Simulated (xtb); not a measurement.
**GFN2-xTB (ddCOSMO woctanol) run of singlet SiNH3SCl−**

We compute a structure relaxation of singlet SiNH3SCl−. 

The results are computed with xtb 6.7.1.

1 further run of the same task is left out (set aside as unsound or not needed).

### 1 The molecule

The species is SiNH3SCl− (7 atoms), meant as a singlet with charge -1. SMILES of the parent species: `N[SiH]([S])Cl`. Geometry: optimised at GFN2-xTB. This is one conformer, not always the lowest. The run starts from this shape.

Bond lengths: N1–Si2 1.718 Å, Si2–S3 2.138 Å, Si2–Cl4 2.011 Å, N1–H5 1.007 Å, N1–H6 1.008 Å, Si2–H7 1.450 Å. Angles: N1–Si2–S3 111.6°, N1–Si2–Cl4 106.7°, S3–Si2–Cl4 110.4°, N1–Si2–H7 108.9°, S3–Si2–H7 107.4°, Cl4–Si2–H7 111.9°, Si2–N1–H5 120.3°, Si2–N1–H6 120.6°, H5–N1–H6 111.0°.

### 2 A geometry optimisation at GFN2-xTB (ddCOSMO woctanol)

detailed.inp reads:

```
$chrg -1
$spin 0
$end
```

mol.coord reads:

```
$coord
      1.001558625504      0.438909679432     -1.802430226299  n
     -0.323428515956     -0.658724511974      0.951615053756  si
     -4.158956498230      0.550188092006      1.340583051166  s
      1.791940356581      0.706103725371      3.798850287921  cl
      0.110288196085      0.186257076021     -3.463833971369  h
      2.021428697155      2.047505027949     -1.813313159050  h
     -0.327179622313     -3.398931327619      0.901977617641  h
$end
```

On the command line:

```bash
$ xtb mol.coord --gfn2 --opt normal -I detailed.inp --cosmo woctanol | tee run.log
```

Standard output:

```text
* xtb version 6.7.1
   ID    Z sym.   atoms
    1    7 n      1
    2   14 si     2
    3   16 s      3
    4   17 cl     4
    5    1 h      5-7

           -------------------------------------------------
          |                Calculation Setup                |
           -------------------------------------------------

          program call               : xtb mol.coord --gfn2 --opt normal -I detailed.inp --cosmo woctanol
          coordinate file            : mol.coord
          omp threads                :                     1

           -------------------------------------------------
          |                 G F N 2 - x T B                 |
           -------------------------------------------------

      * Hamiltonian:
        H0-scaling (s, p, d)           1.850000    2.230000    2.230000
        zeta-weighting                 0.500000
      * Dispersion:
        s8                             2.700000
        a1                             0.520000
        a2                             5.000000
        s9                             5.000000
      * Repulsion:
        kExp                           1.500000    1.000000
        rExp                           1.000000
      * Coulomb:
        alpha                          2.000000
        third order                    shell-resolved
        anisotropic                    true
        a3                             3.000000
        a5                             4.000000
        cn-shift                       1.200000
        cn-exp                         4.000000
        max-rad                        5.000000

      * Solvation model:               COSMO
        Solvent                        woctanol
        Parameter file                 internal GFN2-xTB/ALPB+COSMO
        Dielectric constant                9.8629E+00
        Reference state                gsolv [1 M gas/solution]
        Free energy shift                  0.0000E+00 Eh       0.0000E+00 kcal/mol
        Temperature                        2.9815E+02 K
        Density                            8.3000E-01 kg/L
        Solvent mass                       1.3023E+02 g/mol
        vdW Radii scaling                  1.0000E+00
        Surface tension                    1.0000E-05 Eh       1.5569E+01 dyn/cm
        Grid points                               230 per atom

          ...................................................
          :                      SETUP                      :
          :.................................................:
          :  # basis functions                  37          :
          :  # atomic orbitals                  34          :
          :  # shells                           14          :
          :  # electrons                        26          :
          :  max. iterations                   250          :
          :  Hamiltonian                  GFN2-xTB          :
          :  restarted?                      false          :
          :  GBSA solvation                   true          :
          :  PC potential                    false          :
          :  electronic temp.          300.0000000     K    :
          :  accuracy                    1.0000000          :
          :  -> integral cutoff          0.2500000E+02      :
          :  -> integral neglect         0.1000000E-07      :
          :  -> SCF convergence          0.1000000E-05 Eh   :
          :  -> wf. convergence          0.1000000E-03 e    :
          :  Broyden damping             0.4000000          :
          :  net charge                         -1          :
          :  unpaired electrons                  0          :
          ...................................................

 iter      E             dE          RMSdq      gap      omega  full diag
   1    -14.3050651 -0.143051E+02  0.933E+00    5.42       0.0  T
   2    -14.4457078 -0.140643E+00  0.419E+00    4.54       1.0  T
   3    -14.4618601 -0.161524E-01  0.298E+00    4.94       1.0  T
[... 14 lines of this table left out ...]
  18    -14.4782310  0.948581E-06  0.619E-05    4.55     610.2  T

   *** convergence criteria satisfied after 18 iterations ***

         #    Occupation            Energy/Eh            Energy/eV
      -------------------------------------------------------------
         1        2.0000           -1.0555585             -28.7232
       ...           ...                  ...                  ...
         7        2.0000           -0.4450307             -12.1099
         8        2.0000           -0.4336719             -11.8008
         9        2.0000           -0.4249611             -11.5638
[... 8 lines of this table left out ...]
        18                          0.0102190               0.2781
       ...                                ...                  ...
        34                          0.8049091              21.9027
      -------------------------------------------------------------
                  HL-Gap            0.1671922 Eh            4.5495 eV
             Fermi-level           -0.2288054 Eh           -6.2261 eV

 SCC (total)                   0 d,  0 h,  0 min,  0.052 sec
 SCC setup                      ...        0 min,  0.000 sec (  0.600%)
 Dispersion                     ...        0 min,  0.000 sec (  0.048%)
 classical contributions        ...        0 min,  0.000 sec (  0.009%)
 integral evaluation            ...        0 min,  0.001 sec (  1.378%)
 iterations                     ...        0 min,  0.046 sec ( 90.168%)
 molecular gradient             ...        0 min,  0.003 sec (  5.549%)
 printout                       ...        0 min,  0.001 sec (  2.226%)

[... 3 lines left out ...]
         :: total energy             -14.396862461475 Eh    ::
[... 38 lines left out ...]
          :   energy convergence         0.5000000E-05 Eh   :
          :   grad. convergence          0.1000000E-02 Eh/α :
[... 26 lines left out ...]
 * total energy  :   -14.3968623 Eh     change        0.2111332E-06 Eh
[... 16 lines left out ...]
 * total energy  :   -14.4042040 Eh     change       -0.7341724E-02 Eh
[... 16 lines left out ...]
 * total energy  :   -14.4048691 Eh     change       -0.6650810E-03 Eh
[... 16 lines left out ...]
 * total energy  :   -14.4056627 Eh     change       -0.7936329E-03 Eh
[... 16 lines left out ...]
 * total energy  :   -14.4057892 Eh     change       -0.1265454E-03 Eh
[... 16 lines left out ...]
 * total energy  :   -14.4058170 Eh     change       -0.2779835E-04 Eh
[... 16 lines left out ...]
 * total energy  :   -14.4058292 Eh     change       -0.1219916E-04 Eh
[... 16 lines left out ...]
 * total energy  :   -14.4058363 Eh     change       -0.7036884E-05 Eh
[... 16 lines left out ...]
 * total energy  :   -14.4058520 Eh     change       -0.1575190E-04 Eh
[... 16 lines left out ...]
 * total energy  :   -14.4057426 Eh     change        0.1094435E-03 Eh
[... 16 lines left out ...]
 * total energy  :   -14.4058837 Eh     change       -0.1411358E-03 Eh
[... 16 lines left out ...]
 * total energy  :   -14.4058995 Eh     change       -0.1578943E-04 Eh
[... 16 lines left out ...]
 * total energy  :   -14.4059270 Eh     change       -0.2747981E-04 Eh
[... 16 lines left out ...]
 * total energy  :   -14.4059853 Eh     change       -0.5834204E-04 Eh
[... 16 lines left out ...]
 * total energy  :   -14.4060305 Eh     change       -0.4518720E-04 Eh
[... 16 lines left out ...]
 * total energy  :   -14.4060718 Eh     change       -0.4130758E-04 Eh
[... 16 lines left out ...]
 * total energy  :   -14.4061425 Eh     change       -0.7063989E-04 Eh
[... 16 lines left out ...]
 * total energy  :   -14.4062193 Eh     change       -0.7679829E-04 Eh
[... 16 lines left out ...]
 * total energy  :   -14.4063445 Eh     change       -0.1252531E-03 Eh
[... 16 lines left out ...]
 * total energy  :   -14.4011908 Eh     change        0.5153702E-02 Eh
[... 27 lines left out ...]
 * total energy  :   -14.4065966 Eh     change       -0.5405780E-02 Eh
[... 16 lines left out ...]
 * total energy  :   -14.4066571 Eh     change       -0.6047846E-04 Eh
[... 16 lines left out ...]
 * total energy  :   -14.4067037 Eh     change       -0.4662379E-04 Eh
[... 16 lines left out ...]
 * total energy  :   -14.4067432 Eh     change       -0.3947618E-04 Eh
[... 16 lines left out ...]
 * total energy  :   -14.4067951 Eh     change       -0.5196000E-04 Eh
[... 16 lines left out ...]
 * total energy  :   -14.4069184 Eh     change       -0.1232811E-03 Eh
[... 16 lines left out ...]
 * total energy  :   -14.4069852 Eh     change       -0.6682434E-04 Eh
[... 16 lines left out ...]
 * total energy  :   -14.4069808 Eh     change        0.4421709E-05 Eh
[... 16 lines left out ...]
 * total energy  :   -14.4070564 Eh     change       -0.7555796E-04 Eh
[... 16 lines left out ...]
 * total energy  :   -14.4070797 Eh     change       -0.2335265E-04 Eh
[... 16 lines left out ...]
 * total energy  :   -14.4070925 Eh     change       -0.1275922E-04 Eh
[... 16 lines left out ...]
 * total energy  :   -14.4071067 Eh     change       -0.1425582E-04 Eh
[... 16 lines left out ...]
 * total energy  :   -14.4071127 Eh     change       -0.5918858E-05 Eh
[... 18 lines left out ...]
 * total energy  :   -14.4071159 Eh     change       -0.3197470E-05 Eh
[... 4 lines left out ...]
   *** GEOMETRY OPTIMIZATION CONVERGED AFTER 34 ITERATIONS ***
[... 2 lines left out ...]
 total energy gain   :        -0.0102534 Eh       -6.4341 kcal/mol
[... 15 lines left out ...]
 final structure:
[... 33 lines left out ...]
          |                Final Singlepoint                |
[... 18 lines left out ...]
          :  -> SCF convergence          0.1000000E-05 Eh   :
          :  -> wf. convergence          0.1000000E-03 e    :
[... 10 lines left out ...]
   *** convergence criteria satisfied after 3 iterations ***
[... 16 lines left out ...]
 SCC (total)                   0 d,  0 h,  0 min,  0.011 sec
 SCC setup                      ...        0 min,  0.000 sec (  2.537%)
 Dispersion                     ...        0 min,  0.000 sec (  0.129%)
 classical contributions        ...        0 min,  0.000 sec (  0.040%)
 integral evaluation            ...        0 min,  0.001 sec (  6.156%)
 iterations                     ...        0 min,  0.006 sec ( 52.832%)
 molecular gradient             ...        0 min,  0.003 sec ( 25.988%)
 printout                       ...        0 min,  0.001 sec ( 12.220%)

         :::::::::::::::::::::::::::::::::::::::::::::::::::::
         ::                     SUMMARY                     ::
         :::::::::::::::::::::::::::::::::::::::::::::::::::::
         :: total energy             -14.407115731377 Eh    ::
         :: w/o Gsasa/hb/shift       -14.391654929344 Eh    ::
         :: gradient norm              0.000406100155 Eh/a0 ::
         :: HOMO-LUMO gap              4.742991221595 eV    ::
         ::.................................................::
         :: SCC energy               -14.492339528563 Eh    ::
         :: -> isotropic ES            0.162646703310 Eh    ::
         :: -> anisotropic ES         -0.005211356744 Eh    ::
         :: -> anisotropic XC         -0.002551978116 Eh    ::
         :: -> dispersion             -0.005745040311 Eh    ::
         :: -> Gsolv                  -0.105363913985 Eh    ::
         ::    -> Gelec               -0.089903111952 Eh    ::
         ::    -> Gsasa               -0.015460802033 Eh    ::
         ::    -> Ghb                  0.000000000000 Eh    ::
         ::    -> Gshift               0.000000000000 Eh    ::
         :: repulsion energy           0.085223797186 Eh    ::
         :: add. restraining           0.000000000000 Eh    ::
         :: total charge              -1.000000000000 e     ::
         :::::::::::::::::::::::::::::::::::::::::::::::::::::

           -------------------------------------------------
          |                Property Printout                |
           -------------------------------------------------

    * Orbital Energies and Occupations

         #    Occupation            Energy/Eh            Energy/eV
      -------------------------------------------------------------
         1        2.0000           -1.0428484             -28.3773
         2        2.0000           -0.7031847             -19.1346
         3        2.0000           -0.6268735             -17.0581
[... 20 lines of this table left out ...]
        24                          0.0592889               1.6133
       ...                                ...                  ...
        34                          0.9626677              26.1955
      -------------------------------------------------------------
                  HL-Gap            0.1743017 Eh            4.7430 eV
             Fermi-level           -0.2484903 Eh           -6.7618 eV

     #   Z          covCN         q      C6AA      α(0)
     1   7          2.541    -0.405    30.536     8.207
     2  14          3.405     0.519   105.861    20.232
     3  16          0.883    -0.716   172.398    22.208
     4  17          0.782    -0.631   120.470    16.790
     5   1          0.861     0.164     1.308     1.791
     6   1          0.861     0.166     1.295     1.783
     7   1          0.920    -0.098     5.487     3.663

 Mol. C6AA /au·bohr⁶  :       1962.305211
 Mol. C8AA /au·bohr⁸  :      84185.176589
 Mol. α(0) /au        :         74.675117

Wiberg/Mayer (AO) data.
largest (>0.10) Wiberg bond orders for each atom

 ---------------------------------------------------------------------------
     #   Z sym  total        # sym  WBO       # sym  WBO       # sym  WBO
 ---------------------------------------------------------------------------
     1   7      3.191 --     2      1.135     5      0.962     6      0.960
     2  14      4.129 --     3      1.591     1      1.135     7      0.864
                             4      0.525
     3  16      1.757 --     2      1.591
     4  17      0.635 --     2      0.525
     5   1      0.973 --     1      0.962
     6   1      0.972 --     1      0.960
     7   1      0.990 --     2      0.864
 ---------------------------------------------------------------------------

Topologies differ in total number of bonds
Writing topology from bond orders to xtbtopo.mol

molecular dipole:
                 x           y           z       tot (Debye)
 q only:        1.877      -0.601      -3.043
   full:        2.880      -0.458      -2.781      10.242
molecular quadrupole (traceless):
                xx          xy          yy          xz          yz          zz
 q only:       -8.731      -0.678      10.678      -0.644      -5.294      -1.947
  q+dip:      -15.230      -1.044      14.060      -0.120      -6.809       1.170
   full:      -15.487       0.040      13.589       0.801      -6.302       1.898

           -------------------------------------------------
          |                Geometry Summary                 |
           -------------------------------------------------

      molecular mass/u    :      112.6337492
   center of mass at/Å    :       -0.4157224       0.1336952       0.7681326
  moments of inertia/u·Å² :        0.1137618E+03   0.2172463E+03   0.3069969E+03
rotational constants/cm⁻¹ :        0.1481836E+00   0.7759688E-01   0.5491140E-01

 * 5 selected distances

     #   Z          #   Z                                           value/Å
     1   7          2  14                                         1.7203401
     2  14          3  16                                         2.0256231 (max)
     1   7          5   1                                         1.0077559 (min)
     1   7          6   1                                         1.0084597
     2  14          7   1                                         1.4552063

 * 4 distinct bonds (by element types)

   Z      Z             #   av. dist./Å        max./Å        min./Å
   1 H    7 N           2     1.0081078     1.0084597     1.0077559
   1 H   14 Si          1     1.4552063     1.4552063     1.4552063
   7 N   14 Si          1     1.7203401     1.7203401     1.7203401
  14 Si  16 S           1     2.0256231     2.0256231     2.0256231

optimized geometry written to: xtbopt.coord

           -------------------------------------------------
          | TOTAL ENERGY              -14.407115731377 Eh   |
          | GRADIENT NORM               0.000406100155 Eh/α |
          | HOMO-LUMO GAP               4.742991221595 eV   |
           -------------------------------------------------

------------------------------------------------------------------------
------------------------------------------------------------------------
 total:
 * wall-time:     0 d,  0 h,  0 min,  1.029 sec
 *  cpu-time:     0 d,  0 h,  0 min,  1.028 sec
 * ratio c/w:     1.000 speedup
 SCF:
 * wall-time:     0 d,  0 h,  0 min,  0.052 sec
 *  cpu-time:     0 d,  0 h,  0 min,  0.052 sec
 * ratio c/w:     1.000 speedup
 ANC optimizer:
 * wall-time:     0 d,  0 h,  0 min,  0.970 sec
 *  cpu-time:     0 d,  0 h,  0 min,  0.970 sec
 * ratio c/w:     0.999 speedup
```

Standard error:

```text
normal termination of xtb
```

Run time: 1.1 s. Hardware: 1 thread of Arm Neoverse V2, shared host.

Step by step:

```csv
step,energy from the first frame kept (eV)
0,0.0000
2,-0.2179
4,-0.2429
6,-0.2440
8,-0.2446
10,-0.2455
12,-0.2467
14,-0.2495
16,-0.2525
18,-0.2580
20,-0.2649
22,-0.2678
24,-0.2703
26,-0.2755
28,-0.2774
30,-0.2784
32,-0.2789
33,-0.2790
```

After the run. Bond lengths: N1–Si2 1.720 Å, Si2–S3 2.026 Å, Si2–Cl4 2.232 Å, N1–H5 1.008 Å, N1–H6 1.008 Å, Si2–H7 1.455 Å. Angles: N1–Si2–S3 117.8°, N1–Si2–Cl4 104.8°, S3–Si2–Cl4 109.2°, N1–Si2–H7 106.4°, S3–Si2–H7 119.3°, Cl4–Si2–H7 96.3°, Si2–N1–H5 117.9°, Si2–N1–H6 118.5°, H5–N1–H6 110.3°.

### 3 What came out

At GFN2-xTB (ddCOSMO woctanol):

| quantity | value |
| --- | --- |
| total energy at the end | -14.40712 Eh |
| HOMO energy | -9.13 eV |
| LUMO energy | -4.39 eV |
| HOMO–LUMO gap | 4.74 eV |
| dispersion energy | -15.08 kJ/mol |
| solvent term in the energy | -276.6 kJ/mol |
| mean polarisability (D4 model) | 74.7 bohr³ |

**Reading.** At the final geometry: Bond lengths: N1–Si2 1.720 Å, Si2–S3 2.026 Å, Si2–Cl4 2.232 Å, N1–H5 1.008 Å, N1–H6 1.008 Å, Si2–H7 1.455 Å. Angles: N1–Si2–S3 117.8°, N1–Si2–Cl4 104.8°, S3–Si2–Cl4 109.2°, N1–Si2–H7 106.4°, S3–Si2–H7 119.3°, Cl4–Si2–H7 96.3°, Si2–N1–H5 117.9°, Si2–N1–H6 118.5°, H5–N1–H6 110.3°. The optimisation took 34 steps and changed the energy by -0.279 eV. Mulliken charges run from -0.72 on S3 to +0.52 on Si2.
